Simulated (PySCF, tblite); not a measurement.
# C₄H₃F₃GeO: infrared bands, NMR shifts, spin-spin couplings and electronic excitations in gas and solvents

Aim: compute the infrared bands, NMR shifts, spin-spin couplings and electronic excitations of C₄H₃F₃GeO (`C#[C][GeH2][C](=O)C(F)(F)F`), and see what a dielectric continuum does where one was used.

The runs use tblite 0.8.0 and PySCF 2.14.0, with density-fitted response routines of our own; the level of theory stands in each step. All values are computed, except where a source is named. Atoms count from 0, in the outputs and in this text.

**1. The starting structure**

12 atoms, charge 0, multiplicity 1; geometry from: force field or distance geometry start.

Bonds of the start (Å): C0–C1 1.23, C1–Ge2 1.89, Ge2–C3 1.92, C3–O4 1.23, C3–C5 1.48, C5–F6 1.40, C5–F7 1.37, C5–F8 1.39, C0–H9 1.05, Ge2–H10 1.57, Ge2–H11 1.56.

**2. Relaxing the molecule with GFN2-xTB**

What the job is given:

```
{"job": {"kind": "relax", "xc": "GFN2-xTB", "basis": "xTB"}, "charge": 0, "multiplicity": 1}
C      3.388700    -0.281600    -0.352100
C      2.257000     0.178300    -0.180800
Ge     0.541300     0.902100     0.127800
C     -0.834300    -0.338600    -0.375300
O     -0.640500    -1.091300    -1.329100
C     -2.127100    -0.490400     0.337900
F     -2.820400    -1.498900    -0.333800
F     -1.999100    -0.829700     1.655400
F     -2.916100     0.648900     0.197500
H      4.350000    -0.661600    -0.517300
H      0.406700     2.105600    -0.869700
H      0.394800     1.356600     1.613600
```

Run with:

```bash
$ OMP_NUM_THREADS=1 python probes_run.py task.json out
```

This one command runs all jobs of the session in turn.

Output:

```text
step      E/eV     max force
  0    -820.41435    3.186
  1    -820.42824    8.476
  2    -820.72787    2.112
  3    -820.74784    2.721
  4    -820.80899    0.796
  5    -820.83119    0.634
  6    -820.84589    0.675
  7    -820.85986    0.372
  8    -820.87226    0.326
  9    -820.88684    0.398
 10    -820.89816    0.388
 11    -820.90785    0.350
 12    -820.91677    0.324
 13    -820.92598    0.368
 14    -820.93519    0.368
 15    -820.94361    0.271
 16    -820.95036    0.215
 17    -820.95646    0.294
 18    -820.96395    0.305
 19    -820.97207    0.314
 20    -820.97843    0.225
 21    -820.98276    0.210
 22    -820.98623    0.208
 23    -820.98950    0.222
 24    -820.99270    0.187
 25    -820.99527    0.148
 26    -820.99709    0.122
 27    -820.99845    0.107
 28    -820.99945    0.086
 29    -821.00008    0.061
 30    -821.00045    0.054
 31    -821.00076    0.054
 32    -821.00112    0.060
 33    -821.00165    0.084
 34    -821.00230    0.094
 35    -821.00292    0.076
 36    -821.00348    0.063
 37    -821.00399    0.068
 38    -821.00455    0.075
 39    -821.00519    0.075
 40    -821.00592    0.079
 41    -821.00673    0.096
 42    -821.00766    0.105
 43    -821.00880    0.129
 44    -821.01004    0.123
 45    -821.01107    0.086
 46    -821.01180    0.104
 47    -821.01236    0.093
 48    -821.01278    0.081
 49    -821.01307    0.060
 50    -821.01335    0.058
 51    -821.01368    0.075
 52    -821.01411    0.081
 53    -821.01463    0.061
 54    -821.01500    0.056
 55    -821.01525    0.061
 56    -821.01557    0.062
 57    -821.01604    0.072
 58    -821.01660    0.074
 59    -821.01715    0.073
 60    -821.01762    0.064
 61    -821.01795    0.040
 62    -821.01816    0.031
 63    -821.01832    0.028
 64    -821.01842    0.023
 65    -821.01851    0.024
 66    -821.01866    0.029
 67    -821.01882    0.038
 68    -821.01894    0.030
 69    -821.01901    0.025
 70    -821.01909    0.027
 71    -821.01919    0.034
 72    -821.01935    0.050
 73    -821.01955    0.046
 74    -821.01973    0.037
 75    -821.01988    0.033
 76    -821.02001    0.030
 77    -821.02014    0.034
 78    -821.02024    0.024
 79    -821.02030    0.025
 80    -821.02038    0.024
 81    -821.02053    0.049
 82    -821.02081    0.074
 83    -821.02123    0.079
 84    -821.02161    0.051
 85    -821.02182    0.031
 86    -821.02194    0.031
 87    -821.02210    0.050
 88    -821.02244    0.073
 89    -821.02297    0.090
 90    -821.02352    0.150
 91    -821.02387    0.030
 92    -821.02397    0.065
 93    -821.02409    0.044
 94    -821.02411    0.014
 95    -821.02412    0.010
 96    -821.02414    0.007
```

Along the way: (not every step is listed)

| step | energy from step 0 (eV) | largest force (eV/Å) |
| --- | --- | --- |
| 0 | 0.0000 | 3.1864 |
| 1 | -0.0139 | 8.4756 |
| 2 | -0.3135 | 2.1122 |
| 3 | -0.3335 | 2.7210 |
| 4 | -0.3946 | 0.7962 |
| 5 | -0.4168 | 0.6341 |
| 6 | -0.4315 | 0.6750 |
| 7 | -0.4455 | 0.3717 |
| 8 | -0.4579 | 0.3255 |
| 16 | -0.5360 | 0.2150 |
| 24 | -0.5784 | 0.1866 |
| 32 | -0.5868 | 0.0597 |
| 40 | -0.5916 | 0.0791 |
| 48 | -0.5984 | 0.0814 |
| 56 | -0.6012 | 0.0620 |
| 64 | -0.6041 | 0.0233 |
| 72 | -0.6050 | 0.0504 |
| 80 | -0.6060 | 0.0244 |
| 88 | -0.6081 | 0.0725 |
| 91 | -0.6095 | 0.0303 |
| 92 | -0.6096 | 0.0653 |
| 93 | -0.6097 | 0.0443 |
| 94 | -0.6098 | 0.0141 |
| 95 | -0.6098 | 0.0100 |
| 96 | -0.6098 | 0.0073 |

Close pairs (by a distance rule), those that changed most:

| bond | before (Å) | after (Å) | change (Å) |
| --- | --- | --- | --- |
| Ge2–H10 | 1.569 | 1.496 | -0.073 |
| C5–F6 | 1.396 | 1.325 | -0.071 |
| Ge2–C3 | 1.920 | 1.991 | +0.071 |
| Ge2–H11 | 1.561 | 1.495 | -0.065 |
| C3–C5 | 1.484 | 1.536 | +0.052 |
| C5–F8 | 1.393 | 1.351 | -0.042 |
| C3–O4 | 1.230 | 1.193 | -0.037 |
| C0–C1 | 1.234 | 1.203 | -0.030 |

The end geometry stands in the next job.

**3. Infrared spectrum with GFN2-xTB**

What the job is given:

```
{"job": {"kind": "ir", "xc": "GFN2-xTB", "basis": "xTB"}, "charge": 0, "multiplicity": 1}
C      3.383026    -0.113049    -0.407254
C      2.256129     0.247504    -0.187672
Ge     0.480166     0.792056     0.163414
C     -0.740926    -0.656821    -0.446651
O     -0.533017    -1.571398    -1.184620
C     -2.105006    -0.421315     0.219145
F     -3.142855    -1.080837    -0.274289
F     -1.999466    -0.714401     1.526103
F     -2.378090     0.899689     0.153526
H      4.370441    -0.425028    -0.600430
H      0.151951     2.028229    -0.612563
H      0.258844     1.014685     1.625262
```

Output:

```text
mode    cm-1     km/mol
  1      34.8      0.02
  2      42.8      0.77
  3      66.5      0.36
  4     127.4      7.35
  5     176.5      4.47
  6     212.6      3.25
  7     242.2      0.14
  8     260.0      8.07
  9     311.7     30.72
 10     355.7     42.47
 11     430.1      2.74
 12     444.2      1.40
 13     509.1     60.52
 14     529.7     30.24
 15     558.9     28.56
 16     654.7    134.44
 17     666.8     17.66
 18     674.2     13.43
 19     691.3    106.39
 20     692.6     53.30
 21     795.7    107.97
 22     857.2     45.51
 23    1024.3    291.64
 24    1089.3    192.48
 25    1166.4    199.91
 26    1798.8    211.56
 27    2014.3    155.51
 28    2060.9    333.59
 29    2181.0     27.25
 30    3345.5      4.88
```

The strongest bands and the atoms that carry them (share of the mass-weighted mode):

| cm⁻¹ | km/mol | atoms |
| --- | --- | --- |
| 655 | 134.4 | H11 39 %, H9 14 %, H10 14 % |
| 796 | 108.0 | H10 46 %, H11 45 % |
| 1024 | 291.6 | C5 72 %, F8 15 %, F7 11 % |
| 1089 | 192.5 | C5 75 %, F7 13 % |
| 1166 | 199.9 | C5 71 %, F6 18 % |
| 1799 | 211.6 | C3 59 %, O4 41 % |
| 2014 | 155.5 | H10 58 %, H11 41 % |
| 2061 | 333.6 | H11 57 %, H10 41 % |

**4. Relaxing the molecule at PBE0-D3(BJ)/def2-SVP**

What the job is given:

```
{"job": {"xc": "PBE0", "basis": "def2-SVP", "d3": "d3bj", "grid": 1, "shake": 0.01, "kind": "geom"}, "charge": 0, "multiplicity": 1}
C      3.403440    -0.138610    -0.403070
C      2.250450     0.242980    -0.189830
Ge     0.459970     0.789740     0.154760
C     -0.707700    -0.654560    -0.450180
O     -0.535830    -1.578080    -1.195170
C     -2.108910    -0.416500     0.216760
F     -3.133280    -1.082840    -0.274050
F     -1.984010    -0.708950     1.521050
F     -2.379920     0.905090     0.172880
H      4.367740    -0.427460    -0.590410
H      0.143090     2.025310    -0.603740
H      0.264650     1.015600     1.631960
```

Output:

```text
step   0  E = -2604.42904699  max force = 0.076973
step   1  E = -2604.43693547  max force = 0.022163
step   2  E = -2604.43869575  max force = 0.006377
step   3  E = -2604.43892550  max force = 0.002555
step   4  E = -2604.43899200  max force = 0.001663
step   5  E = -2604.43901377  max force = 0.001483
step   6  E = -2604.43902225  max force = 0.001236
step   7  E = -2604.43903879  max force = 0.000875
step   8  E = -2604.43905813  max force = 0.001098
step   9  E = -2604.43908819  max force = 0.001960
step  10  E = -2604.43911308  max force = 0.001561
step  11  E = -2604.43912999  max force = 0.000467
step  12  E = -2604.43913881  max force = 0.000630
step  13  E = -2604.43914962  max force = 0.001697
step  14  E = -2604.43916052  max force = 0.001911
step  15  E = -2604.43917368  max force = 0.001141
step  16  E = -2604.43918505  max force = 0.000547
step  17  E = -2604.43919451  max force = 0.000837
step  18  E = -2604.43920387  max force = 0.001096
step  19  E = -2604.43921385  max force = 0.000712
step  20  E = -2604.43922078  max force = 0.000298
optimisation converged
```

It took 7.4 min on 1 thread of Arm Neoverse N1, shared host; peak memory 0.68 GiB.

The steps of the relaxation:

| step | energy from step 0 (eV) | largest force component (eV/Å) |
| --- | --- | --- |
| 0 | 0.0000 | 3.9581 |
| 1 | -0.2147 | 1.1397 |
| 2 | -0.2626 | 0.3279 |
| 3 | -0.2688 | 0.1314 |
| 4 | -0.2706 | 0.0855 |
| 5 | -0.2712 | 0.0763 |
| 6 | -0.2714 | 0.0636 |
| 7 | -0.2719 | 0.0450 |
| 8 | -0.2724 | 0.0565 |
| 9 | -0.2732 | 0.1008 |
| 10 | -0.2739 | 0.0803 |
| 11 | -0.2744 | 0.0240 |
| 12 | -0.2746 | 0.0324 |
| 13 | -0.2749 | 0.0873 |
| 14 | -0.2752 | 0.0983 |
| 15 | -0.2756 | 0.0587 |
| 16 | -0.2759 | 0.0281 |
| 17 | -0.2761 | 0.0430 |
| 18 | -0.2764 | 0.0564 |
| 19 | -0.2767 | 0.0366 |
| 20 | -0.2768 | 0.0153 |

Distances of close pairs at the start and the end, largest changes first:

| bond | before (Å) | after (Å) | change (Å) |
| --- | --- | --- | --- |
| Ge2–C3 | 1.953 | 2.015 | +0.062 |
| C0–H9 | 1.024 | 1.076 | +0.052 |
| Ge2–H10 | 1.484 | 1.533 | +0.049 |
| C3–C5 | 1.570 | 1.542 | -0.028 |
| Ge2–H11 | 1.507 | 1.532 | +0.025 |
| C0–C1 | 1.233 | 1.215 | -0.018 |
| C1–Ge2 | 1.904 | 1.889 | -0.015 |
| C5–F8 | 1.350 | 1.338 | -0.012 |

The end geometry stands in the next job.

| at the end point | value |
| --- | --- |
| point group (found at 0.08 Å tolerance) | C1 |
| rotational constants (GHz, main isotopes) | 2.416, 0.679, 0.605 |
| dipole moment (D) | 1.87 |

**5. Shielding tensors: PBE0/pcSseg-1**

What the job is given:

```
{"job": {"kind": "nmr", "xc": "PBE0", "basis": "pcSseg-1"}, "charge": 0, "multiplicity": 1}
C      3.362638    -0.233207     0.104072
C      2.247714     0.245034     0.176814
Ge     0.492723     0.938017     0.263006
C     -0.687147    -0.473325    -0.559714
O     -0.312644    -1.241282    -1.395887
C     -2.146937    -0.513235    -0.064641
F     -2.920665    -1.262519    -0.822912
F     -2.171561    -0.981065     1.182909
F     -2.630289     0.733874    -0.045591
H      4.350849    -0.652832     0.033521
H      0.378812     2.204761    -0.593517
H      0.076241     1.207502     1.712890
```

Level: GIAO PBE0/pcSseg-1 NMR shielding, non-relativistic, gas phase.

Output:

```text
coarse grid: 56632 points
cycle   1  E = -2604.5297741610  dE =  8.348e-01  |g| = 1.452e+00  |ddm| = 3.574e+00
cycle   2  E = -2603.6786368630  dE =  8.511e-01  |g| = 2.580e+00  |ddm| = 2.618e+00
cycle   3  E = -2604.7875873080  dE = -1.109e+00  |g| = 4.896e-01  |ddm| = 2.067e+00
cycle   4  E = -2604.8260564971  dE = -3.847e-02  |g| = 1.424e-01  |ddm| = 3.782e-01
cycle   5  E = -2604.8287672235  dE = -2.711e-03  |g| = 5.204e-02  |ddm| = 1.018e-01
cycle   6  E = -2604.8292200163  dE = -4.528e-04  |g| = 2.045e-02  |ddm| = 3.984e-02
cycle   7  E = -2604.8293188880  dE = -9.887e-05  |g| = 6.446e-03  |ddm| = 1.517e-02
cycle   8  E = -2604.8293261636  dE = -7.276e-06  |g| = 1.053e-03  |ddm| = 4.749e-03
final grid: 120008 points
cycle   9  E = -2604.8291501565  dE =  4.331e-07  |g| = 1.931e-03  |ddm| = 2.724e-03
cycle  10  E = -2604.8291477975  dE =  2.359e-06  |g| = 4.084e-03  |ddm| = 3.608e-03
cycle  11  E = -2604.8291508090  dE = -3.012e-06  |g| = 2.316e-04  |ddm| = 2.574e-03
cycle  12  E = -2604.8291508156  dE = -6.556e-09  |g| = 4.000e-05  |ddm| = 1.648e-04
cycle  13  E = -2604.8291508158  dE = -2.547e-10  |g| = 2.287e-05  |ddm| = 3.677e-05
converged SCF energy = -2604.8291508158

GIAO shielding tensors (ppm)
atom      isotropic    diamagn.    paramagn.     s11        s22        s33       span
  0 C       77.455     260.259    -182.804    -11.791     -9.577    253.733    265.524
  1 C      105.507     267.459    -161.952     10.870     14.243    291.409    280.538
  2 Ge    1568.938    2753.930   -1184.992   1496.544   1575.208   1635.062    138.518
  3 C      -34.697     252.454    -287.151   -136.741    -38.966     71.615    208.356
  4 O     -484.825     398.833    -883.658  -1312.413   -509.029    366.967   1679.380
  5 C       65.239     248.476    -183.238     46.749     58.776     90.191     43.443
  6 F      286.149     466.703    -180.555    215.753    295.344    347.349    131.596
  7 F      266.494     473.416    -206.923    191.358    274.606    333.517    142.159
  8 F      270.052     473.659    -203.608    187.204    275.283    347.667    160.463
  9 H       28.926      31.953      -3.027     23.642     23.922     39.214     15.572
 10 H       26.482      26.570      -0.087     19.782     22.643     37.021     17.239
 11 H       26.199      26.855      -0.656     19.422     22.978     36.196     16.775
```

Wall time 49 s (1 thread of Arm Neoverse N1, shared host); peak memory 0.86 GiB.

The references, computed at this level on geometries of the same kind, shield at (ppm): 1H TMS 31.27, 13C TMS 184.4, 19F CFCl3 177.2, 17O H2O 334.6, 73Ge GeMe4 1330. Their shielding less the atom's gives the shift. The references are single molecules in the gas phase, so shifts against H2O, NH3, PH3, H3PO4 or CFCl3 are not on the usual liquid scales and can be off by tens of ppm. Atoms listed in one row are averaged.

| atoms | environment | σ (ppm) | δ (ppm) |
| --- | --- | --- | --- |
| C3 | carbonyl carbon | -34.7 | 219.1 |
| C5 | CF3 carbon | 65.2 | 119.2 |
| C0 | terminal alkyne carbon | 77.5 | 107.0 |
| C1 | alkyne carbon | 105.5 | 78.9 |
| H10, H11 | hydrogen on a germanium bonded to 2 C | 26.34 | 4.93 |
| H9 | hydrogen on a terminal alkyne carbon | 28.93 | 2.34 |
| Ge2 | germanium bonded to 2 C, 2 H | 1569 | -239 |
| O4 | carbonyl oxygen | -484.8 | 819.4 |
| F6, F7, F8 | fluorine of a CF3 group | 274.2 | -97.0 |

The run also stored atomic charges by several schemes (e):

| atoms | Mulliken | IAO | Hirshfeld | ESP fit |
| --- | --- | --- | --- | --- |
| C0 | -0.26 | -0.17 | -0.08 | -0.37 |
| C1 | -0.18 | -0.30 | -0.16 | -0.08 |
| Ge2 | 0.56 | 0.60 | 0.34 | 0.27 |
| C3 | -0.09 | 0.13 | 0.06 | 0.24 |
| O4 | -0.28 | -0.31 | -0.18 | -0.33 |
| C5 | 0.84 | 0.77 | 0.24 | 0.65 |
| F6, F7, F8 | -0.26 | -0.27 | -0.08 | -0.21 |

Mayer bond orders: C0–C1 2.69, C1–Ge2 0.83, Ge2–C3 0.73, C3–O4 2.02, C3–C5 0.84, C5–F6 1.05, C5–F7 0.99, C5–F8 0.97.

**6. Indirect couplings: B3LYP/pcSseg-1+pcJ-1**

Same as in step 5 but for these lines:

```diff
@@ -1,2 +1,2 @@
-{"job": {"kind": "nmr", "xc": "PBE0", "basis": "pcSseg-1"}, "charge": 0, "multiplicity": 1}
+{"job": {"kind": "j", "xc": "B3LYP", "basis": "pcJ-1"}, "charge": 0, "multiplicity": 1}
 C      3.362638    -0.233207     0.104072
```

Level: B3LYP/pcJ-1 Ge:pcSseg-1 indirect spin-spin coupling, non-relativistic, gas phase.

Output:

```text
coarse grid: 56632 points
cycle   1  E = -2605.4081219543  dE =  7.991e-01  |g| = 1.554e+00  |ddm| = 3.527e+00
cycle   2  E = -2604.2640139332  dE =  1.144e+00  |g| = 2.935e+00  |ddm| = 2.813e+00
cycle   3  E = -2605.6801239058  dE = -1.416e+00  |g| = 5.844e-01  |ddm| = 2.299e+00
cycle   4  E = -2605.7336581674  dE = -5.353e-02  |g| = 1.791e-01  |ddm| = 4.350e-01
cycle   5  E = -2605.7376482426  dE = -3.990e-03  |g| = 7.332e-02  |ddm| = 1.209e-01
cycle   6  E = -2605.7385303399  dE = -8.821e-04  |g| = 2.927e-02  |ddm| = 5.380e-02
cycle   7  E = -2605.7387348200  dE = -2.045e-04  |g| = 8.688e-03  |ddm| = 2.016e-02
cycle   8  E = -2605.7387475463  dE = -1.273e-05  |g| = 1.406e-03  |ddm| = 6.085e-03
cycle   9  E = -2605.7387478883  dE = -3.420e-07  |g| = 2.621e-04  |ddm| = 1.283e-03
final grid: 120008 points
cycle  10  E = -2605.7385179249  dE =  1.406e-09  |g| = 4.942e-04  |ddm| = 1.172e-03
cycle  11  E = -2605.7385177778  dE =  1.470e-07  |g| = 1.047e-03  |ddm| = 9.462e-04
cycle  12  E = -2605.7385179649  dE = -1.871e-07  |g| = 1.141e-04  |ddm| = 6.609e-04
cycle  13  E = -2605.7385179670  dE = -2.029e-09  |g| = 1.808e-05  |ddm| = 6.365e-05
cycle  14  E = -2605.7385179670  dE = -5.730e-11  |g| = 8.165e-06  |ddm| = 1.612e-05
converged SCF energy = -2605.7385179670

Indirect spin-spin couplings (Hz)
  i      j    bonds     total        FC       PSO       DSO        SD
  0 C    6 F    5      0.357     0.507     0.102    -0.197    -0.055
  0 C    8 F    5      0.158     0.235     0.210    -0.267    -0.020
  0 C    9 H    1    266.475   267.406    -1.342     0.411         -
  0 C   10 H    3      4.958     5.004     0.398    -0.444         -
  0 C   11 H    3      4.844     4.895     0.395    -0.446         -
  1 C    6 F    4      1.319     1.273     0.210    -0.256     0.092
  1 C    7 F    4      0.201     0.298     0.053    -0.166     0.016
  1 C    8 F    4      1.580     1.931     0.047    -0.387    -0.011
  1 C    9 H    2     46.956    42.310     5.620    -0.974         -
  1 C   10 H    2      9.899    10.443     0.004    -0.548         -
  1 C   11 H    2     12.354    12.919    -0.001    -0.564         -
  3 C    6 F    2     26.330    21.740     2.071     0.257     2.262
  3 C    7 F    2     48.437    49.164    -1.298     0.430     0.141
  3 C    8 F    2     59.862    59.168    -0.641     0.449     0.886
  3 C    9 H    4     -1.266    -1.177     0.084    -0.174         -
  3 C   10 H    2      9.248     9.613    -0.127    -0.238         -
  3 C   11 H    2     12.803    13.306    -0.194    -0.309         -
  4 O    6 F    3     -7.071    -1.137    -3.840    -0.064    -2.030
  4 O    7 F    3      3.829    -0.839    -0.942     0.112     5.498
  4 O    8 F    3     -0.914     0.633    -3.825     0.165     2.112
  4 O   10 H    3     -0.837    -0.992    -0.033     0.188         -
  4 O   11 H    3     -2.185    -2.684     0.117     0.382         -
  5 C    6 F    1   -375.168  -340.427   -42.893     1.532     6.620
  5 C    7 F    1   -354.408  -330.616   -34.594     1.560     9.242
  5 C    8 F    1   -342.798  -320.432   -33.521     1.579     9.575
  5 C    9 H    5     -0.271    -0.217     0.105    -0.158         -
  5 C   10 H    3      1.353     1.502    -0.032    -0.118         -
  5 C   11 H    3     -0.530    -0.576    -0.170     0.216         -
  6 F    7 F    2     45.866    31.556   -33.793    -0.259    48.362
  6 F    8 F    2     33.810    26.900   -39.226    -0.203    46.339
  6 F    9 H    6     -0.268    -0.196     0.542    -0.654     0.040
  6 F   10 H    4      1.420     1.735     0.812    -1.064    -0.063
  6 F   11 H    4     -0.856    -0.462     0.845    -1.226    -0.012
  7 F    8 F    2    123.575    46.102    13.972    -0.045    63.546
  7 F    9 H    6     -0.160    -0.033     0.415    -0.543     0.000
  7 F   10 H    4     -3.050    -2.261     0.999    -1.693    -0.095
  7 F   11 H    4      7.851     7.211    -0.812     1.403     0.048
  8 F   10 H    4      5.721     5.744    -0.718     0.666     0.030
  8 F   11 H    4      2.235     1.932    -0.513     0.836    -0.020
  9 H   10 H    4     -2.527    -2.028     0.904    -1.403         -
  9 H   11 H    4     -2.239    -1.722     0.891    -1.408         -
 10 H   11 H    2     11.812    15.265     0.949    -4.402         -
```

Run time: 2.4 min. Hardware: 1 thread of Arm Neoverse N1, shared host; peak memory 1.3 GiB.

Couplings of 1 Hz or more, nine at most for each number of bonds, with means over like pairs (isotopes 13C, 19F, 1H, 17O):

| pair | bonds | J (Hz) | Fermi contact (Hz) |
| --- | --- | --- | --- |
| C5–F6 | 1 | -357.5 | -330.5 |
| C0–H9 | 1 | 266.5 | 267.4 |
| F6–F7 | 2 | 67.8 | 34.9 |
| C1–H9 | 2 | 47.0 | 42.3 |
| C3–F6 | 2 | 44.9 | 43.4 |
| H10–H11 | 2 | 11.8 | 15.3 |
| C1–H10 | 2 | 11.1 | 11.7 |
| C3–H10 | 2 | 11.0 | 11.5 |
| C0–H10 | 3 | 4.9 | 4.9 |
| O4–H10 | 3 | -1.5 | -1.8 |
| O4–F6 | 3 | -1.4 | -0.4 |
| H9–H10 | 4 | -2.4 | -1.9 |
| F6–H10 | 4 | 2.2 | 2.3 |
| C3–H9 | 4 | -1.3 | -1.2 |
| C1–F6 | 4 | 1.0 | 1.2 |

The spin-dipole term was solved for some atoms only; pairs without it lack that part.

The response was solved for the nuclei of F, H alone, so couplings that need other nuclei can be missing.

Quadrupole couplings from the field gradients of the same density:

| atom | isotope | eQq/h (MHz) | η |
| --- | --- | --- | --- |
| Ge2 | 73Ge | -31.3 | 0.95 |
| O4 | 17O | 12.4 | 0.71 |

Shifts (PBE0/pcSseg-1, unscaled) and these couplings together give the proton spectrum at 400 MHz below.

1H NMR δ 4.93 (dq, J = 2.4, 2.2 Hz, 2H), 2.34 (t, J = 2.4 Hz, 1H). The letters are first-order; like nuclei with unlike couplings give more lines.

[end of part 1 of 2]
